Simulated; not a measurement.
Write a Python script for the DFT code, driven from Python that makes energies of removing a hydrogen of C3H7Si (charge -1), SMILES [SiH2-]C1CC1. Use (for the species named): MP2, aug-cc-pVDZ basis, multiplicity 1.

Input file `c3h7si.xyz`:
```text
11

Si    1.84450    0.39140    0.19820
C     0.01860    0.29930    0.60450
C    -0.97580    0.22050   -0.52340
C    -0.72640   -0.98280    0.34330
H     2.14790   -0.42540   -1.00460
H     2.23190    1.79810   -0.07240
H    -0.26340    0.87560    1.47780
H    -1.91980    0.74270   -0.40490
H    -0.63280    0.17960   -1.55220
H    -0.21990   -1.82900   -0.10940
H    -1.50470   -1.27000    1.04300
```

The script, `run_bde.py`:
```python
"""X-H bond energies of C3H7Si(-) without relaxation."""

import dft

BASIS_SET = "aug-cc-pVDZ"
LEVEL = "mp2"


def total_energy(molecule, charge=0, unpaired=0):
    calc = molecule.calculation().basis(gaussian=BASIS_SET).correlation(LEVEL)
    if charge:
        calc = calc.charge(charge)
    if unpaired:
        calc = calc.spin("collinear", total=unpaired)
    return calc.run(threads=1).report["free_energy_ev"]

def without(molecule, index):
    rest = dft.Crystal.molecule()
    for i, site in enumerate(molecule.cartesian_sites):
        if i != index:
            rest = rest.atom(site.symbol, site.position_ang)
    return rest

c3h7si = dft.Crystal.molecule_from_extxyz("c3h7si.xyz")

whole = total_energy(c3h7si, -1)
hydrogen = total_energy(dft.Crystal.molecule().atom("H", (0, 0, 0)), 0, 1)
print(f"E(molecule) = {whole:.5f} eV, E(H) = {hydrogen:.5f} eV")
for index in [5, 6, 10]:
    radical = total_energy(without(c3h7si, index), -1, 1)
    print(f"H{index}: homolysis {23.060548 * (radical + hydrogen - whole):.1f} kcal/mol")
```

```console
$ python run_bde.py
E(molecule) = -11077.44114 eV, E(H) = -13.58758 eV
H5: homolysis 70.0 kcal/mol
H6: homolysis 109.0 kcal/mol
H10: homolysis 111.3 kcal/mol
```

Total energies depend on the basis set; only differences at equal settings carry meaning. The geometry is a force-field or estimated start, not a minimum of this method, and the basis set is short of its limit. All parts are taken at fixed geometry, without zero-point energy. Finished in 2 min on 1 thread of Arm Neoverse V1 (shared host), peak memory 0.47 GiB.
